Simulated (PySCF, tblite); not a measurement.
# C₄H₉BN−: changes of charge, part 2 of 2

tblite 0.8.0 and PySCF 2.14.0. Atoms count from 0. Earlier steps stand in the parts before.

### 10 Single point (C4H9BN−): PBE0-D3(BJ)/ma-def2-TZVP

Geometry: PBE0-D3(BJ)/ma-def2-SVP, that of another charge or spin state.

What the job is given:

```
{"job": {"kind": "sp", "xc": "PBE0", "basis": "ma-def2-TZVP", "d3": "d3bj", "grid": 2}, "charge": -1, "multiplicity": 1}
C     -2.128281    -0.137956     0.033822
C     -0.687037     0.079015    -0.438839
C      0.274171    -0.493166     0.601308
B      1.801327    -0.202039    -0.185355
C      2.220742     1.282964    -0.181804
N      2.519185     2.407260    -0.176221
H     -2.361650    -1.207030     0.149446
H     -2.823322     0.282833    -0.709901
H     -2.317745     0.362292     0.995189
H     -0.537593    -0.411240    -1.412761
H     -0.496080     1.152906    -0.582281
H      0.231047     0.037666     1.561156
H      0.131872    -1.570266     0.755404
H      2.129917    -0.799499     0.866519
H      1.963945    -0.825112    -1.205377
```

What it wrote:

```text
coarse grid: 12072 points
cycle   1  E = -237.1720423417  dE =  2.792e-01  |g| = 5.603e-01  |ddm| = 2.785e+00
cycle   2  E = -237.1214137401  dE =  5.063e-02  |g| = 7.375e-01  |ddm| = 6.332e+00
cycle   3  E = -237.2698018885  dE = -1.484e-01  |g| = 1.138e-01  |ddm| = 5.645e+00
cycle   4  E = -237.2717302005  dE = -1.928e-03  |g| = 7.199e-02  |ddm| = 1.869e-01
cycle   5  E = -237.2727739944  dE = -1.044e-03  |g| = 2.470e-02  |ddm| = 1.205e-01
cycle   6  E = -237.2729212300  dE = -1.472e-04  |g| = 3.287e-03  |ddm| = 4.495e-02
cycle   7  E = -237.2729240683  dE = -2.838e-06  |g| = 1.059e-03  |ddm| = 1.471e-02
final grid: 115384 points
cycle   8  E = -237.2605636537  dE = -7.426e-05  |g| = 7.711e-03  |ddm| = 1.192e-01
cycle   9  E = -237.2605586430  dE =  5.011e-06  |g| = 8.803e-03  |ddm| = 2.247e-02
cycle  10  E = -237.2605789152  dE = -2.027e-05  |g| = 9.386e-04  |ddm| = 1.100e-02
cycle  11  E = -237.2605790631  dE = -1.479e-07  |g| = 5.698e-04  |ddm| = 1.142e-03
cycle  12  E = -237.2605791276  dE = -6.448e-08  |g| = 2.195e-04  |ddm| = 5.367e-04
cycle  13  E = -237.2605791382  dE = -1.059e-08  |g| = 3.612e-05  |ddm| = 2.129e-04
cycle  14  E = -237.2605791385  dE = -3.263e-10  |g| = 1.201e-05  |ddm| = 9.904e-05
converged SCF energy = -237.2605791385
```

Wall time 36 s (1 thread of AMD EPYC, shared host); peak memory 0.74 GiB.

### 11 Single point (C₄H₉BN radical, CCC[BH2-]C#[N+]): PBE0-D3(BJ)/ma-def2-TZVP

Geometry: PBE0-D3(BJ)/ma-def2-SVP.

The job, as its differences from that of step 10:

```diff
@@ -1,2 +1,2 @@
-{"job": {"kind": "sp", "xc": "PBE0", "basis": "ma-def2-TZVP", "d3": "d3bj", "grid": 2}, "charge": -1, "multiplicity": 1}
+{"job": {"kind": "sp", "xc": "PBE0", "basis": "ma-def2-TZVP", "d3": "d3bj", "grid": 2}, "charge": 0, "multiplicity": 2}
 C     -2.128281    -0.137956     0.033822
```

What it wrote:

```text
final grid: 115384 points
cycle   1  E = -237.0898308071  dE =  1.643e-02  |g| = 3.333e-01  |ddm| = 7.081e-01
cycle   2  E = -236.9645064493  dE =  1.253e-01  |g| = 6.145e-01  |ddm| = 6.584e-01
cycle   3  E = -237.1456961735  dE = -1.812e-01  |g| = 1.266e-01  |ddm| = 4.299e-01
cycle   4  E = -237.1523216282  dE = -6.625e-03  |g| = 2.793e-02  |ddm| = 9.336e-02
cycle   5  E = -237.1526957781  dE = -3.741e-04  |g| = 8.521e-03  |ddm| = 2.396e-02
cycle   6  E = -237.1527455197  dE = -4.974e-05  |g| = 2.093e-03  |ddm| = 9.135e-03
cycle   7  E = -237.1527495882  dE = -4.068e-06  |g| = 1.093e-03  |ddm| = 2.968e-03
cycle   8  E = -237.1527508720  dE = -1.284e-06  |g| = 4.737e-04  |ddm| = 1.635e-03
cycle   9  E = -237.1527511823  dE = -3.103e-07  |g| = 2.162e-04  |ddm| = 7.305e-04
cycle  10  E = -237.1527513100  dE = -1.278e-07  |g| = 1.310e-04  |ddm| = 5.490e-04
cycle  11  E = -237.1527513495  dE = -3.944e-08  |g| = 4.281e-05  |ddm| = 3.518e-04
cycle  12  E = -237.1527513543  dE = -4.785e-09  |g| = 1.913e-05  |ddm| = 1.133e-04
converged SCF energy = -237.1527513543
```

Run time: 92 s. Hardware: 1 thread of AMD EPYC, shared host; peak memory 0.77 GiB.

### 12 Single point (C₄H₉BN−): PBE0-D3(BJ)/ma-def2-TZVP in acetonitrile

Geometry: PBE0-D3(BJ)/ma-def2-SVP.

What the job is given:

```
{"job": {"kind": "sp", "xc": "PBE0", "basis": "ma-def2-TZVP", "d3": "d3bj", "grid": 2, "solvent": "acetonitrile"}, "charge": -1, "multiplicity": 1}
C     -2.189261    -0.119220    -0.048276
C     -0.736678     0.068629    -0.473723
C      0.294335    -0.474665     0.508571
B      1.855895    -0.264249     0.057038
C      2.213671     1.285818    -0.048350
N      2.455868     2.425868    -0.119107
H     -2.427404    -1.187849     0.095405
H     -2.902749     0.284327    -0.788865
H     -2.387565     0.386648     0.912500
H     -0.579564    -0.409580    -1.458445
H     -0.543687     1.144268    -0.639289
H      0.117871    -0.011704     1.500874
H      0.115694    -1.559446     0.651298
H      2.635191    -0.771776     0.878149
H      2.065803    -0.771380    -1.058330
```

What it wrote:

```text
final grid: 115384 points
cycle   1  E = -237.3848366056  dE = -2.138e-03  |g| = 3.588e-02  |ddm| = 6.176e-01
cycle   2  E = -237.3843360531  dE =  5.006e-04  |g| = 6.257e-02  |ddm| = 9.045e-02
cycle   3  E = -237.3851315866  dE = -7.955e-04  |g| = 9.665e-03  |ddm| = 3.824e-02
cycle   4  E = -237.3851546165  dE = -2.303e-05  |g| = 1.871e-03  |ddm| = 1.012e-02
cycle   5  E = -237.3851555515  dE = -9.350e-07  |g| = 8.494e-04  |ddm| = 3.714e-03
cycle   6  E = -237.3851557339  dE = -1.824e-07  |g| = 1.696e-04  |ddm| = 1.018e-03
cycle   7  E = -237.3851557417  dE = -7.824e-09  |g| = 1.736e-05  |ddm| = 2.072e-04
converged SCF energy = -237.3851557417
```

It took 35 s on 1 thread of AMD EPYC, shared host; peak memory 0.85 GiB.

### 13 Single point (C₄H₉BN radical, CCC[BH2-]C#[N+]): PBE0-D3(BJ)/ma-def2-TZVP in acetonitrile

Geometry: PBE0-D3(BJ)/ma-def2-SVP.

What the job is given:

```
{"job": {"kind": "sp", "xc": "PBE0", "basis": "ma-def2-TZVP", "d3": "d3bj", "grid": 2, "solvent": "acetonitrile"}, "charge": 0, "multiplicity": 2}
C     -2.128281    -0.137956     0.033822
C     -0.687037     0.079015    -0.438839
C      0.274171    -0.493166     0.601308
B      1.801327    -0.202039    -0.185355
C      2.220742     1.282964    -0.181804
N      2.519185     2.407260    -0.176221
H     -2.361650    -1.207030     0.149446
H     -2.823322     0.282833    -0.709901
H     -2.317745     0.362292     0.995189
H     -0.537593    -0.411240    -1.412761
H     -0.496080     1.152906    -0.582281
H      0.231047     0.037666     1.561156
H      0.131872    -1.570266     0.755404
H      2.129917    -0.799499     0.866519
H      1.963945    -0.825112    -1.205377
```

What it wrote:

```text
final grid: 115384 points
cycle   1  E = -237.1628976345  dE = -8.425e-04  |g| = 5.853e-02  |ddm| = 1.872e-01
cycle   2  E = -237.1574354412  dE =  5.462e-03  |g| = 1.270e-01  |ddm| = 1.028e-01
cycle   3  E = -237.1644064350  dE = -6.971e-03  |g| = 5.573e-03  |ddm| = 6.746e-02
cycle   4  E = -237.1644248792  dE = -1.844e-05  |g| = 2.547e-03  |ddm| = 5.740e-03
cycle   5  E = -237.1644301444  dE = -5.265e-06  |g| = 8.555e-04  |ddm| = 3.409e-03
cycle   6  E = -237.1644312188  dE = -1.074e-06  |g| = 4.496e-04  |ddm| = 1.572e-03
cycle   7  E = -237.1644315473  dE = -3.285e-07  |g| = 1.835e-04  |ddm| = 8.472e-04
cycle   8  E = -237.1644316254  dE = -7.813e-08  |g| = 9.327e-05  |ddm| = 4.495e-04
cycle   9  E = -237.1644316407  dE = -1.530e-08  |g| = 4.770e-05  |ddm| = 1.717e-04
cycle  10  E = -237.1644316455  dE = -4.771e-09  |g| = 2.099e-05  |ddm| = 1.018e-04
converged SCF energy = -237.1644316455
```

Wall time 62 s (1 thread of AMD EPYC, shared host); peak memory 0.85 GiB.

### 14 Changes of charge: PBE0-D3(BJ)/ma-def2-TZVP

This step combines the energies above: geometries from PBE0-D3(BJ)/ma-def2-SVP, zero-point and thermal terms from GFN2-xTB.

What the job is given:

```
{"job": {"kind": "rx", "dirs": [1], "geom": {"xc": "PBE0", "basis": "ma-def2-SVP", "d3": "d3bj", "grid": 1}, "level": {"xc": "PBE0", "basis": "ma-def2-TZVP", "d3": "d3bj", "solvents": ["acetonitrile"]}}, "charge": -1, "multiplicity": 1}
C     -2.189261    -0.119220    -0.048276
C     -0.736678     0.068629    -0.473723
C      0.294335    -0.474665     0.508571
B      1.855895    -0.264249     0.057038
C      2.213671     1.285818    -0.048350
N      2.455868     2.425868    -0.119107
H     -2.427404    -1.187849     0.095405
H     -2.902749     0.284327    -0.788865
H     -2.387565     0.386648     0.912500
H     -0.579564    -0.409580    -1.458445
H     -0.543687     1.144268    -0.639289
H      0.117871    -0.011704     1.500874
H      0.115694    -1.559446     0.651298
H      2.635191    -0.771776     0.878149
H      2.065803    -0.771380    -1.058330
```

Output (the driver's rows laid out field by field):

```text
ionisation and electron attachment, PBE0-D3(BJ)/ma-def2-TZVP // PBE0-D3(BJ)/ma-def2-SVP

row 1
  change                  oxidation
  charge                  0
  multiplicity            2
  vertical_ev             4.8532
  vertical_s2             0.761
  formula                 C4H9BN
  smiles                  CCC[BH2-]C#[N+]
  kept                    yes
  pieces                  1
  point_group             C1
  adiabatic_electronic_ev 4.0734
  adiabatic_ev            4.0517
  free_energy_ev          4.0267
  s2                      0.757
  bonds_moved             2 3 1.639 1.742; 3 4 1.594 1.543; 3 14 1.243 1.206; 3 13 1.241 1.254
  spin_on                 2 C 0.341; 3 B 0.316; 13 H 0.197; 5 N 0.131
  charge_moved            5 N 0.182; 13 H 0.18; 3 B 0.177; 2 C 0.111
  vertical_back_ev        2.9341
  relaxation_parent_ev    1.1393
  relaxation_ion_ev       0.7797
  reorganisation_ev       1.919
  solution                solvent acetonitrile, absolute_potential_v 5.9595, solvation_parent_kj -217.15, solvation_ion_kj -30.67
```

Wall time 16 min (1 thread of AMD EPYC, shared host); peak memory 0.85 GiB.

Energy taken up on oxidation, or given off on reduction (eV; adiabatic with zero-point energy):

```tsv
change	product	vertical	adiabatic	free energy	reorganisation	⟨S²⟩
oxidation (multiplicity 2)	CCC[BH2-]C#[N+]	4.85	4.05	4.03	1.92	0.76
```

On oxidation to multiplicity 2 charge changes most on N5 (+0.18 e), H13 (+0.18 e), B3 (+0.18 e); the spin sits on C2 (0.34), B3 (0.32), H13 (0.20); the bond C2–B3 goes from 1.639 to 1.742 Å; the absolute potential is 5.96 V in acetonitrile.

### 15 Summary of results

This closing draws on all 2 parts.

| quantity | value |
| --- | --- |
| strongest single infrared mode (GFN2-xTB) | 2134 cm⁻¹, 510 km/mol |
| zero-point energy (GFN2-xTB) | 76.1 kcal/mol |
| point group | C1 |
| rotational constants (main isotopes) | 7.20, 1.65, 1.44 GHz |
| energy to remove an electron (PBE0-D3(BJ)/ma-def2-TZVP) | vertical 4.85 eV, adiabatic 4.05 eV |

What this shows: All 39 modes are real, so the xTB geometry is a minimum. The strongest single mode, at 2134 cm⁻¹, moves mainly H14 and H13. GFN2-xTB is a fitted tight-binding method: band positions and strengths are rough. Its intensities can rank the bands wrongly. Over 3 steps the energy fell by 0.066 eV; of the close pairs, B3–C4 changed most, 1.556 to 1.594 Å (PBE0/ma-def2-SVP). At PBE0-D3(BJ)/ma-def2-TZVP, relaxation with the zero-point term after oxidation moves the energy taken up from 4.85 eV (vertical) to 4.05 eV (adiabatic, with zero-point energy).
